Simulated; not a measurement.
# Li3CuP2: one candidate of a structure search, part 3 of 3

The task: take a trial cell of Li3CuP2 to zero force and stress.

DFT PBE, scalar-relativistic, plane waves, PAW. The steps go on from the part before.

## Step 4: Relaxing again on a mesh for the new cell

The input, input.yaml:

```yaml
crystal:
  lattice:
    - [4.1275886184, 0.0, 0.0]
    - [-2.0637943092, 3.5745965999, 0.0]
    - [0.0, 0.0, 5.2813132937]
  atoms:
    - { symbol: Li, position: [0.6666666667, 0.3333333333, 0.7454266081] }
    - { symbol: Li, position: [0.0, 0.0, 0.0] }
    - { symbol: Li, position: [0.3333333333, 0.6666666667, 0.2545733919] }
    - { symbol: Cu, position: [0.0, 0.0, 0.5] }
    - { symbol: P, position: [0.3333333333, 0.6666666667, 0.7483682214] }
    - { symbol: P, position: [0.6666666667, 0.3333333333, 0.2516317786] }
basis:
  ecutwfc: 420
kpoints:
  mp_grid: { grid: [12, 12, 8] }
hamiltonian:
  xc: pbe
scf:
  occupations: { method: gaussian, width: 0.1 }
output:
  forces: true
  stress: true
  eigenvalues: true
  write_density: true
  write_potential: true
  elf: true
  volumetric_format: npy
relax:
  adjacent_minimum: "off"
  f_tol: 0.01
  max_steps: 80
  cell: { stress_tol: 0.05 }
```

Started as:

```
> dft run input.yaml --threads 1 --pin off --max-ram 2048MiB --backend cpu --events-out ev --progress --plain --runs-dir out
```

Standard output:

```text
Warning: RAYON_NUM_THREADS=1 ignored (pool sized by the plan → 1); use --threads N
Engine: dft, aarch64-unknown-linux-gnu
Pseudopotentials: kind: paw
Pseudopotential: Li, paw, valence charge 3, recommended cutoff 420 eV (normal), Li.paw
Pseudopotential: Cu, paw, valence charge 19, recommended cutoff 420 eV (normal), Cu.paw
Pseudopotential: P, paw, valence charge 5, recommended cutoff 420 eV (normal), P.paw
Functional definition: PBE
  parameter kappa = 0.804
  parameter beta = 0.06672455060314922
  exchange = pbe_x(kappa = kappa, mu = beta*pi^2/3)
  correlation = pbe_c(beta = beta)
Crystal: 6 atoms, lattice volume = 77.923 Å³
Basis set: ecut = 420 eV, 1529 PW (Γ), exchange–correlation on 60×60×72 points (8 copies of the dense FFT grid, shifted against one another)
Bands: 25, of which v1, the nominal top of the filled ones, is band 19 counted from 1 (18 counted from 0)
Symmetry: 12 space group operations
Space group: P-3m1 (ITA 164), of the structure as read, at distance tolerance 4.3e-5 Å
k-points: 131 of 1152
Non-local potential: Li, projectors of the file, l = 0: 3, l = 1: 2, l = 2: 1
Non-local potential: Cu, projectors of the file, l = 0: 3, l = 1: 2, l = 2: 3, l = 3: 1
Non-local potential: P, projectors of the file, l = 0: 2, l = 1: 2, l = 2: 2
PAW form: soft (Blöchl's): semilocal exchange-correlation on the pseudo side does not see the compensation charge
PAW one-centre angular grid: Li, 110 points (default); XC on 64 Gauss nodes
PAW one-centre angular grid: Cu, 590 points (default); XC on 64 Gauss nodes
PAW one-centre angular grid: P, 110 points (default); XC on 64 Gauss nodes
Initial density: superposition of atomic densities (neutral atoms: chi_scale 0, normalization atom), corrected by the library's trained network
Initial wavefunctions: pseudopotential atomic-orbital guess
Functional: x = pbe(κ = 0.804, μ = 0.2195149727645171), c = pbe(β = 0.06672455060314922)
SCF iter   1: F=—  HF=-8752.609292 eV  |F-HF|=—  |Δ(HF+E_count)|=         —  Δρ=2.19e-3  dr2=4.69e-3  ethr=1.77e-3  ⟨swp⟩=6.8  Hψ=15662  notcnv=0  defer=3
preconditioner: auto → Kerker (q_TF=auto, 2.421 Å⁻¹)  [metal: Δε(μ)=0.019 eV  Ē_g=7.921 eV  σ=0.100 eV  W_gap=0.11  n_scr=22 (ndim 8)  ℏωp=20.6 eV  f_vac=0.000  D(μ)=2.18/eV (n_scr^D=20)]
SCF iter   2: F=—  HF=-8752.608997 eV  |F-HF|=—  |Δ(HF+E_count)|=   2.94e-4  Δρ=8.74e-4  dr2=1.33e-3  ethr=1.24e-5  ⟨swp⟩=2.2  Hψ=5864  notcnv=0  defer=11
SCF iter   3: F=—  HF=-8752.608854 eV  |F-HF|=—  |Δ(HF+E_count)|=   1.43e-4  Δρ=5.88e-4  dr2=4.37e-4  ethr=3.50e-6  ⟨swp⟩=2.5  Hψ=4655  notcnv=0  defer=11
SCF iter   4: F=—  HF=-8752.608783 eV  |F-HF|=—  |Δ(HF+E_count)|=   7.13e-5  Δρ=1.82e-4  dr2=3.63e-5  ethr=1.15e-6  ⟨swp⟩=2.2  Hψ=3998  notcnv=0  defer=12
SCF iter   5: F=—  HF=-8752.608815 eV  |F-HF|=—  |Δ(HF+E_count)|=   3.18e-5  Δρ=8.73e-5  dr2=2.59e-6  ethr=9.54e-8  ⟨swp⟩=2.0  Hψ=4454  notcnv=0  defer=12
SCF iter   6: F=—  HF=-8752.608816 eV  |F-HF|=—  |Δ(HF+E_count)|=   1.15e-6  Δρ=1.77e-5  dr2=2.59e-7  ethr=6.81e-9  ⟨swp⟩=2.0  Hψ=4496  notcnv=0  defer=12
SCF iter   7: F=-8752.608816 eV  HF=-8752.608816 eV  |F-HF|=8.17e-8  |Δ(HF+E_count)|=   1.29e-7  Δρ=1.06e-5  dr2=6.55e-8  ethr=2.63e-10  ⟨swp⟩=13.5  Hψ=24956  notcnv=0
SCF 1 converged in 7 iterations: F = -8752.608816 eV  dr2 = 6.55e-8
relax step   1: F+E_penalty+E_count = -8752.60881599 eV  Δ(F+E_penalty+E_count) = +0.000e0 eV  max|allowed force component| = 1.052e-2 eV/Å  Δτ_max = 0.0000 Å  P = +0.036 GPa  Ω = 77.923 Å³  (7 SCF iters, dr2 threshold 1.00e-7 eV, accepted)
Crystal: 6 atoms, lattice volume = 77.965 Å³
Initial density: handed on by an earlier stage of this run
Initial wavefunctions: those handed on with the density
iter 1 solved again at ethr=3.36e-7 eV; its pass at ethr=3.10e-3 eV (dr2=1.28e-4 eV) is discarded
SCF iter   1: F=—  HF=-8752.608848 eV  |F-HF|=—  |Δ(HF+E_count)|=         —  Δρ=2.47e-4  dr2=1.29e-4  ethr=3.36e-7  ⟨swp⟩=1.0  Hψ=14289  notcnv=0
preconditioner: auto → Kerker (q_TF=auto, 2.420 Å⁻¹)  [metal: Δε(μ)=0.017 eV  Ē_g=7.936 eV  σ=0.100 eV  W_gap=0.10  n_scr=22 (ndim 8)  ℏωp=20.6 eV  f_vac=0.000  D(μ)=2.19/eV (n_scr^D=20)]
SCF iter   2: F=—  HF=-8752.608834 eV  |F-HF|=—  |Δ(HF+E_count)|=   1.35e-5  Δρ=1.12e-4  dr2=4.70e-5  ethr=3.36e-7  ⟨swp⟩=1.0  Hψ=3275  notcnv=0
SCF iter   3: F=—  HF=-8752.608854 eV  |F-HF|=—  |Δ(HF+E_count)|=   1.95e-5  Δρ=1.00e-4  dr2=9.32e-6  ethr=1.24e-7  ⟨swp⟩=2.1  Hψ=4401  notcnv=0
SCF iter   4: F=—  HF=-8752.608853 eV  |F-HF|=—  |Δ(HF+E_count)|=   4.51e-7  Δρ=2.82e-5  dr2=6.64e-7  ethr=2.45e-8  ⟨swp⟩=2.1  Hψ=4192  notcnv=0
SCF iter   5: F=—  HF=-8752.608855 eV  |F-HF|=—  |Δ(HF+E_count)|=   1.63e-6  Δρ=4.58e-6  dr2=1.97e-8  ethr=1.75e-9  ⟨swp⟩=2.5  Hψ=4891  notcnv=0
SCF iter   6: F=-8752.608855 eV  HF=-8752.608855 eV  |F-HF|=2.01e-9  |Δ(HF+E_count)|=   6.17e-9  Δρ=1.45e-6  dr2=2.63e-9  ethr=1.82e-11  ⟨swp⟩=9.0  Hψ=20746  notcnv=0
SCF 2 converged in 6 iterations: F = -8752.608855 eV  dr2 = 2.63e-9
relax step   2: F+E_penalty+E_count = -8752.60885485 eV  Δ(F+E_penalty+E_count) = -3.887e-5 eV  max|allowed force component| = 4.862e-3 eV/Å  Δτ_max = 0.0026 Å  P = +0.011 GPa  Ω = 77.965 Å³  energy of the carried Pulay correction = -7.272e-6 eV  (6 SCF iters, dr2 threshold 6.91e-9 eV, accepted)
Initial wavefunctions: pseudopotential atomic-orbital guess (no wavefunctions were taken with the density)
iter 1 solved again at ethr=3.86e-8 eV; its pass at ethr=3.10e-3 eV (dr2=1.47e-5 eV) is discarded
SCF iter   1: F=—  HF=-8752.608832 eV  |F-HF|=—  |Δ(HF+E_count)|=         —  Δρ=3.85e-6  dr2=9.19e-9  ethr=3.86e-8  ⟨swp⟩=4.1  Hψ=24978  notcnv=0
preconditioner: auto → Kerker (q_TF=auto, 2.420 Å⁻¹)  [metal: Δε(μ)=0.018 eV  Ē_g=7.934 eV  σ=0.100 eV  W_gap=0.10  n_scr=22 (ndim 8)  ℏωp=20.6 eV  f_vac=0.000  D(μ)=2.19/eV (n_scr^D=20)]
SCF iter   2: F=—  HF=-8752.608861 eV  |F-HF|=—  |Δ(HF+E_count)|=   2.85e-5  Δρ=1.78e-6  dr2=2.30e-9  ethr=2.42e-11  ⟨swp⟩=3.1  Hψ=7376  notcnv=0
SCF iter   3: F=—  HF=-8752.608861 eV  |F-HF|=—  |Δ(HF+E_count)|=   1.41e-9  Δρ=1.23e-6  dr2=1.45e-9  ethr=6.06e-12  ⟨swp⟩=1.1  Hψ=3364  notcnv=0
SCF iter   4: F=—  HF=-8752.608861 eV  |F-HF|=—  |Δ(HF+E_count)|=  6.26e-10  Δρ=7.18e-7  dr2=3.63e-10  ethr=3.81e-12  ⟨swp⟩=2.3  Hψ=4749  notcnv=0
SCF iter   5: F=—  HF=-8752.608861 eV  |F-HF|=—  |Δ(HF+E_count)|=  2.55e-11  Δρ=1.61e-7  dr2=6.68e-11  ethr=1.00e-12  ⟨swp⟩=2.1  Hψ=4421  notcnv=0
SCF iter   6: F=-8752.608861 eV  HF=-8752.608861 eV  |F-HF|=0.00e0  |Δ(HF+E_count)|=  1.82e-11  Δρ=5.80e-8  dr2=2.38e-12  ethr=1.00e-12  ⟨swp⟩=7.5  Hψ=17195  notcnv=0
SCF 3 converged in 6 iterations: F = -8752.608861 eV  dr2 = 2.38e-12
relax step   3: F+E_penalty+E_count = -8752.60886061 eV  Δ(F+E_penalty+E_count) = -5.761e-6 eV  max|allowed force component| = 4.848e-3 eV/Å  Δτ_max = 0.0000 Å  P = +0.011 GPa  Ω = 77.965 Å³  stress off target by 1.33e-2 GPa  SCF on the basis re-selected at this cell (its energy is not comparable with the rows above)  (6 SCF iters)
basis re-selected at this cell: Δ(F+E_penalty+E_count) = -5.761e-6 eV, ΔP = +0.000 GPa vs the last step (what re-selecting the basis moved, of the pressure what is left beyond the Pulay correction that the steps carried, after the strain that the cell walked since its last selection, with what the two solves' SCF thresholds leave and, on support functions, any second-order correction that the steps lacked; it is no measure of the basis error at this ecutwfc). This SCF's stress stands 1.33e-2 GPa from its target on what of the cell is left free (relax.cell.stress_tol is 5.00e-2 GPa) and its largest allowed force component is 4.85e-3 eV/Å (relax.f_tol is 1.00e-2 eV/Å): within both
SCF converged after 6 iterations
Free energy (F): -8752.608861 eV
Harris-Foulkes:  -8752.608861 eV  (|F-HF|=0.00e0)
Internal energy: -8752.597917 eV  (E = F + TS)
E sigma→0 (E₀):  -8752.603389 eV
Entropy (-TS):   -0.010944 eV (-1.824 meV/atom)
Fermi energy:    7.439792 eV
--- Per-component energies (eV) ---
  E_band       = -727.284436
  E_kinetic    = 506.058225
  E_local      = -6464.455282  (includes V_loc(G=0)·N_el)
  E_nonlocal   = 362.354912
  E_hartree    = 2829.400602
  E_xc         = -244.633344
  E_vxc        = -278.518809  (∫ρ·V_xc dr)
  E_paw        = -2868.215251  (= ΣΔE_a)
  E_vpaw       = -511.525071  (= ΣTr[D̂ρ^β])
  E_aug_tail   = 0.000320  (compensation charges beyond the density's cutoff)
  E_ewald      = -2873.108099
  E_smearing   = -0.010944  (= −TS)
  E_closure    = -0.000000  (closes the sum)
  Σ components = -8752.608861   (vs F -8752.608861, Δ=0.00e0)
--- Forces (eV/Å), atoms counted from 1 ---
  atom   1  Li     0.00000000    -0.00000000    -0.00484776
  atom   2  Li    -0.00000000     0.00000000     0.00000000
  atom   3  Li    -0.00000000     0.00000000     0.00484776
  atom   4  Cu    -0.00000000    -0.00000000     0.00000000
  atom   5  P      0.00000000    -0.00000000     0.00356359
  atom   6  P     -0.00000000     0.00000000    -0.00356359
  max |Σ_I F_I| component: 1.30e-16 eV/Å
--- Stress (GPa, compression-positive) ---
        0.013327       0.000000      -0.000000
        0.000000       0.013327      -0.000000
       -0.000000      -0.000000       0.005014
  P = ⅓ Tr σ = 0.0106 GPa (0.106 kbar)
--- Band table (eV; the first three rows and the last of 131) ---
  k-point 0: bands = ["-105.0942", "-62.4855", "-62.4658", "-62.4658", "-38.1593", "-37.7971", "-37.7942", "-3.8756", "-1.4409", "2.4569", "3.9137", "3.9137", "4.6695", "4.6695", "4.9987", "6.9046", "6.9046", "6.9171", "6.9171", "8.6724", "10.1338", "10.3571", "10.8643", "10.8643", "14.1036"]
  k-point 1: bands = ["-105.0942", "-62.4855", "-62.4658", "-62.4658", "-38.1593", "-37.7971", "-37.7943", "-3.8231", "-1.6156", "2.7170", "3.9260", "3.9260", "4.6639", "4.6639", "5.0071", "6.7449", "6.7449", "7.1094", "7.1094", "8.3763", "10.1189", "10.6260", "10.7792", "10.7792", "13.3182"]
  k-point 2: bands = ["-105.0942", "-62.4855", "-62.4658", "-62.4658", "-38.1592", "-37.7970", "-37.7944", "-3.6690", "-2.0202", "3.3455", "3.9560", "3.9560", "4.6515", "4.6515", "5.0594", "6.6181", "6.6181", "7.3159", "7.3159", "7.6958", "10.2272", "10.6331", "10.6331", "11.0038", "12.3865"]
  k-point 130: bands = ["-105.0942", "-62.4855", "-62.4659", "-62.4659", "-38.1573", "-37.7958", "-37.7958", "-2.2660", "-2.2660", "2.5391", "3.2418", "3.2418", "3.9184", "4.6925", "4.6925", "4.7231", "5.0693", "5.0693", "8.5666", "8.5666", "11.8945", "11.9214", "11.9214", "13.5839", "14.3340"]
--- Relaxed structure (2 steps of the walk, 2 accepted, 1 SCFs on fresh bases) ---
  F+E_penalty+E_count = -8752.60886061 eV   max|allowed force component| = 4.848e-3 eV/Å   (the final SCF, on the basis selected at the relaxed cell)
  cell:  # Å, volume = 77.9653 Å³
    - [4.128240568161255, -2.9778426750144548e-33, 5.89242959404337e-20]
    - [-2.0641202840806274, 3.575161204961151, -2.9462147970227164e-20]
    - [7.539454539755323e-20, -1.5240782510162392e-32, 5.282516395000961]
  atoms:
    - { symbol: Li, position: [0.6666666666666665, 0.33333333333333337, 0.7449292405774536] }
    - { symbol: Li, position: [1.1848611297394556e-34, -9.578354818502814e-35, -8.553760780319177e-22] }
    - { symbol: Li, position: [0.33333333333333337, 0.6666666666666667, 0.2550707594225467] }
    - { symbol: Cu, position: [1.1435209044799213e-34, -9.578354818502776e-35, 0.5000000000000001] }
    - { symbol: P, position: [0.33333333333333337, 0.6666666666666667, 0.7483390696890103] }
    - { symbol: P, position: [0.6666666666666665, 0.33333333333333337, 0.25166093031098985] }
```

Wall time 52 s (1 thread of Arm Neoverse V1, shared host); peak memory 0.5 GiB.

Relaxation path:

| step | E - E(step 1) (eV/cell) | largest force component (eV/Å) | pressure (GPa) | volume (Å³) |
| --- | --- | --- | --- | --- |
| 1 | 0.0000 | 0.0105 | 0.04 | 77.92 |
| 2 | 0.0000 | 0.0049 | 0.01 | 77.97 |
| 3 | 0.0000 | 0.0048 | 0.01 | 77.97 |

Step 1 is the start. Step 3 repeats the geometry before it on a plane-wave basis chosen anew for that cell, so its energy need not be comparable with the rows above.

|  | before | after | change |
| --- | --- | --- | --- |
| a (Å) | 4.128 | 4.128 | 0.0 % |
| b (Å) | 4.128 | 4.128 | 0.0 % |
| c (Å) | 5.281 | 5.283 | 0.0 % |
| volume (Å³/atom) | 12.99 | 12.99 | +0.1 % |
| shortest distance (Å) | 2.383 | 2.384 | 0.0 % |
| space group (0.01 Å) | P-3m1 | P-3m1 | same |

The run keeps the 12 symmetry operations of the start, so it could not have lowered the symmetry.

Density in a lattice plane of the grid's cell (edges 4.13 and 5.28 Å, at 0.333 of the third edge), which holds Li and P.

Ten even steps from ' ' (0.04 e/Å³) to '@' (8.93 e/Å³):
```
                                    
                                    
                                    
                      --++--        
                    ..**@@**..      
                    ..==**==..      
                        ..          
                                    
                                    
                                    
                                    
                                    
                                    
                                    
                                    
                                    
                                    
                                    
                                    
                                    
```
Columns run along the first of these edges and rows up along the second, over one cell in 18 and 20 even steps from the bottom left corner. Atoms in the plane (fractional): Li at (0.67, 0.74), P at (0.67, 0.25).

ELF in the same plane.

Values, 12 rows by 10 columns:
```
0.35 0.50 0.53 0.41 0.25 0.14 0.08 0.08 0.12 0.21
0.57 0.72 0.73 0.64 0.34 0.04 0.33 0.48 0.05 0.20
0.63 0.75 0.76 0.67 0.36 0.08 0.90 0.98 0.25 0.17
0.49 0.60 0.61 0.54 0.31 0.04 0.43 0.65 0.05 0.19
0.28 0.30 0.31 0.29 0.22 0.12 0.06 0.05 0.09 0.19
0.20 0.18 0.18 0.19 0.24 0.37 0.50 0.52 0.42 0.27
0.28 0.19 0.18 0.24 0.46 0.71 0.76 0.75 0.74 0.56
0.49 0.23 0.21 0.37 0.72 0.81 0.37 0.20 0.75 0.79
0.63 0.24 0.19 0.49 0.80 0.74 0.05 0.01 0.55 0.84
0.58 0.20 0.15 0.43 0.77 0.82 0.44 0.32 0.76 0.81
0.35 0.15 0.13 0.27 0.57 0.77 0.81 0.81 0.80 0.66
0.22 0.21 0.20 0.21 0.28 0.46 0.62 0.64 0.53 0.32
```
Columns run along the first of these edges and rows up along the second, over one cell in 10 and 12 even steps from the bottom left corner. Atoms in the plane (fractional): Li at (0.67, 0.74), P at (0.67, 0.25).

Both are smooth fields of the valence electrons: close to the nuclei they are not physical.

Maxima of ELF outside the ion cores: 0.86 in the shell around P, 0.9 Å from P; 0.84 on the P–Li line, 0.9 Å from P.

## Step 5: Changing settings: mp_grid.shift [0.5, 0.5, 0.5]

The input, input.yaml:

```yaml
crystal:
  lattice:
    - [4.1282405682, 0.0, 0.0]
    - [-2.0641202841, 3.575161205, 0.0]
    - [0.0, 0.0, 5.282516395]
  atoms:
    - { symbol: Li, position: [0.6666666667, 0.3333333333, 0.7449292406] }
    - { symbol: Li, position: [0.0, 0.0, 0.0] }
    - { symbol: Li, position: [0.3333333333, 0.6666666667, 0.2550707594] }
    - { symbol: Cu, position: [0.0, 0.0, 0.5] }
    - { symbol: P, position: [0.3333333333, 0.6666666667, 0.7483390697] }
    - { symbol: P, position: [0.6666666667, 0.3333333333, 0.2516609303] }
basis:
  ecutwfc: 420
kpoints:
  mp_grid: { grid: [12, 12, 8], shift: [0.5, 0.5, 0.5] }
hamiltonian:
  xc: pbe
scf:
  occupations: { method: gaussian, width: 0.1 }
output:
  forces: true
  eigenvalues: true
  stress: true
```

Started as:

```
> dft run input.yaml --threads 1 --pin off --max-ram 2048MiB --backend cpu --events-out ev --progress --plain --runs-dir out
```

Standard output, cut to the lines that bear on the results:

```text
Warning: crystal.symmetry: narrowed to the stabiliser of the k-point mesh — unitary ops 12 → 4; excluded 8 operations that carry a point of the 12×12×8 mesh (shift [0.5, 0.5, 0.5]) off the mesh (the run samples exactly the mesh kpoints.mp_grid names, as under crystal.symmetry.detect: [...]
Warning: RAYON_NUM_THREADS=1 ignored (pool sized by the plan → 1); use --threads N
[...]
[... 3 set-up lines as earlier in the session ...]
[...]
--- Forces (eV/Å), atoms counted from 1 ---
  atom   1  Li    -0.00085676     0.00049465    -0.00279893
  atom   2  Li    -0.00000000     0.00000000     0.00000000
  atom   3  Li     0.00085676    -0.00049465     0.00279893
  atom   4  Cu    -0.00000000     0.00000000     0.00000000
  atom   5  P      0.00581927    -0.00335976     0.00199053
  atom   6  P     -0.00581927     0.00335976    -0.00199053
[...]
--- Stress (GPa, compression-positive) ---
        0.032218      -0.028271       0.041076
       -0.028271      -0.000427      -0.023715
        0.041075      -0.023715       0.082255
  P = ⅓ Tr σ = 0.0380 GPa (0.380 kbar)
--- Band table (eV; the first three rows and the last of 312) ---
[... band rows left out ...]
[...]
```

It took 34 s on 1 thread of Arm Neoverse V1, shared host; peak memory 0.68 GiB.

```tsv
run	ending	energy change	pressure (GPa)	gap (eV)	force (eV/Å)	cycles	time
step 4	converged	0	0.0	0.00	0.00	-	52 s
variant	converged	+0.8 meV/atom	0.0	0.00	0.01	7	34 s
```

Changing the k-point mesh moves the energy by +0.8 meV/atom. Sampling errors of the energy have no fixed sign.

## Step 6: Results

What follows sums up all 3 parts. Changes of volume or cell count from the first structure of part 1.

```
                              quantity                                                                       value
symmetry at the end (tolerance 0.05 Å)                                                 space group P-3m1 (No. 164)
                     conventional cell  a = 4.128 Å, b = 4.128 Å, c = 5.283 Å, α = 90.00°, β = 90.00°, γ = 120.00°
                                volume                                                               12.99 Å³/atom
     energy over the elements, black P                                                               -0.34 eV/atom
                       gap on the mesh                                                                none (metal)
```

What this shows: The space group P-3m1 (No. 164) is kept, and the volume per atom shrinks by 26.7 % from the first guess. It lies below the elements, which doesn't yet make it stable: competing phases were not computed in this session. No finished test with a distortion of lower symmetry is shown, so the end may be a saddle point.
